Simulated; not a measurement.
# Bismuth, hcp: r²SCAN0 after r²SCAN

How do the levels change when part of the exchange is made exact, and what does it cost? Spin polarisation is left out. The cell comes from an earlier r²SCAN relaxation. Exact exchange is dear, so the k-mesh is coarse, and r²SCAN is run on the same mesh for comparison.

Method: DFT, plane waves (500 eV) with PBE-made PAW files, scalar-relativistic; functionals as named at each step.

### Step 1. The system as given

It takes space group P6_3/mmc (No. 194, hexagonal). Conventional cell: a = 3.524 Å, b = 3.524 Å, c = 5.798 Å, α = 90.00°, β = 90.00°, γ = 120.00°. Around Bi (site symmetry -6m2) lie 12 Bi at 3.52 to 3.54 Å.

As a file:

```xyz
2
Lattice="3.5237 0.0000 0.0000 -1.7619 3.0516 0.0000 0.0000 0.0000 5.7975" Properties=species:S:1:pos:R:3 pbc="T T T"
Bi    0.0000    2.0344    1.4494
Bi    1.7619    1.0172    4.3481
```

### Step 2. r²SCAN on the coarse mesh

The run with r²SCAN.

Contents of input.yaml:

```yaml
crystal:
  lattice:
    - [3.5237269182, 0.0, 0.0]
    - [-1.7618634591, 3.0516370272, 0.0]
    - [0.0, 0.0, 5.7975240373]
  atoms:
    - { symbol: Bi, position: [0.3333333333, 0.6666666667, 0.25] }
    - { symbol: Bi, position: [0.6666666667, 0.3333333333, 0.75] }
hamiltonian:
  xc: r2scan
  pseudopotentials:
    kind: paw
    paw:
      Bi: "pseudopotentials/Bi.paw"
basis:
  ecutwfc: 500
  fft_grid_basis: typed
kpoints:
  mp_grid: { grid: [5, 5, 3], shift: [0, 0, 0] }
magnetization:
  spin_polarized: false
scf:
  occupations: { method: fermi_dirac, width: 0.1 }
```

Started as:

```
> dft run input.yaml --threads 4 --pin off --max-ram 8192MiB --backend cpu --events-out ev --progress --plain --runs-dir out
```

Output, shortened:

```text
Warning: RAYON_NUM_THREADS=4 ignored (pool sized by the plan → 4); use --threads N
[...]
Pseudopotentials: kind: paw
Pseudopotential: Bi, paw, valence charge 15, recommended cutoff 500 eV (meta_gga), <dir>
Functional definition: r2SCAN
[...]
Crystal: 2 atoms, lattice volume = 62.342 Å³
Basis set: ecut = 500 eV, 1581 PW (Γ), exchange–correlation on 108×108×180 points (64 copies of the dense FFT grid, shifted against one another)
Bands: 19, of which v1, the nominal top of the filled ones, is band 15 counted from 1 (14 counted from 0)
Symmetry: 24 space group operations
Space group: P63/mmc (ITA 194), of the structure as read, at distance tolerance 4.0e-5 Å
k-points: 10 of 75
[...]
SCF iter   1: F=—  HF=-24821.517111 eV  |F-HF|=—  |Δ(HF+E_count)|=         —  Δρ=3.77e-3  dr2=5.21e-3  dr2_τ=4.79e-4  ethr=1.77e-3  ⟨swp⟩=5.9  Hψ=881  notcnv=0
[...]
SCF iter   6: F=-24821.534565 eV  HF=-24821.534565 eV  |F-HF|=3.06e-9  |Δ(HF+E_count)|=   2.14e-7  Δρ=1.66e-6  dr2=2.29e-9  dr2_τ=4.58e-11  ethr=2.60e-10  ⟨swp⟩=1.5  Hψ=569  notcnv=0
[...]
SCF converged after 6 iterations
Free energy (F): -24821.534565 eV
[...]
E sigma→0 (E₀):  -24821.514367 eV
Entropy (-TS):   -0.040397 eV (-20.198 meV/atom)
Fermi energy:    11.703837 eV
[...]
```

Run time: 0.76 s. Hardware: 4 threads of Arm Neoverse V1, shared host; peak memory 0.39 GiB.

### Step 3. r²SCAN0 on the coarse mesh

The run with r²SCAN0.

input.yaml: that of step 2 with these lines changed.

```diff
@@ -9,3 +9,3 @@
 hamiltonian:
-  xc: r2scan
+  xc: r2scan0
   pseudopotentials:
```

Started as:

```
> dft run input.yaml --threads 4 --pin off --max-ram 8192MiB --backend cpu --events-out ev --progress --plain --runs-dir out
```

Output, shortened:

```text
Warning: RAYON_NUM_THREADS=4 ignored (pool sized by the plan → 4); use --threads N
[...]
[... 2 set-up lines as earlier in the session ...]
Functional definition: r2SCAN0
[...]
Crystal: 2 atoms, lattice volume = 62.342 Å³
Basis set: ecut = 500 eV, 1581 PW (Γ), exchange–correlation on 108×108×180 points (64 copies of the dense FFT grid, shifted against one another)
Bands: 19, of which v1, the nominal top of the filled ones, is band 15 counted from 1 (14 counted from 0)
[... 2 set-up lines as earlier in the session ...]
k-points: 10 of 75
[...]
SCF iter   1: F=—  HF=-24821.515555 eV  |F-HF|=—  |Δ(HF+E_count)|=         —  Δρ=3.48e-3  dr2=4.27e-3  dr2_τ=4.88e-4  ethr=1.77e-3  ⟨swp⟩=13.0  Hψ=870  notcnv=0
[...]
Frozen-core exchange: fock
[...]
hybrid outer 2: dexx = +3.187e-6 eV, tail = 4.14e-8 eV, Δε = 3.16e-3 eV (about 1.20e-4 eV left of the loop's levels)
hybrid SCF converged: 2 outer / 12 inner (+7 warm-up), last move |dexx| = 3.19e-6 eV, tail = 4.14e-8 eV
Stability not checked: this state was not tested for a lower state beside it, because the functional holds exact exchange (a hybrid, or Hartree-Fock), whose exchange loop this test does not read (fock_operator; see scf.lower_state_search)
Free energy (F): -24816.379441 eV
Frozen-core exchange: fock
[...]
E sigma→0 (E₀):  -24816.367083 eV
Entropy (-TS):   -0.024717 eV (-12.358 meV/atom)
Fermi energy:    11.690044 eV
[...]
--- Band table (eV; the first three rows and the last of 10) ---
  k-point 0: bands = ["-14.6022", "-14.5959", "-14.5929", "-14.5929", "-14.5827", "-14.5827", "-14.5436", "-14.5436", "-14.4478", "-14.4478", "-4.2758", "-0.9221", "4.9962", "15.9461", "15.9461", "17.7479", "17.7479", "17.7585", "20.0079"]
[...]
```

It took 7.6 s on 4 threads of Arm Neoverse V1, shared host; peak memory 1.2 GiB.

### Step 4. Side by side

```csv
functional,gap on the mesh,Fermi energy (eV),SCF cycles,exchange loops,CPU time
r²SCAN,none (levels filled in part),11.704,6,-,2.3 s
r²SCAN0,none (levels filled in part),11.690,19,2,24 s
```

### Step 5. Summary of results

| quantity | value |
| --- | --- |
| r²SCAN: gap | none (levels filled in part) |
| r²SCAN0: gap | none (levels filled in part) |
| r²SCAN0: SCF cycles, exchange loops | 19, 2 |
| r²SCAN0: CPU time over that of r²SCAN | 11 |
| r²SCAN0: relative to A7 rhombohedral | +316 meV/atom |

What this shows: Neither r²SCAN nor r²SCAN0 shows a clean gap on this mesh. The hybrid took 11 times as much CPU time as r²SCAN on the same settings. The exchange operator of r²SCAN0 was renewed in 2 outer loops. To compare with dense-mesh energies, the change of r²SCAN from this mesh and smearing to its dense run (-43.8 meV/atom, from a run not shown) is added. Under r²SCAN0 it lies 316 meV/atom above A7 rhombohedral (computed apart in the same way); on such meshes a few tens of meV are uncertain for metals. Absolute energies differ from functional to functional, by eV per atom at times, and say nothing by themselves.
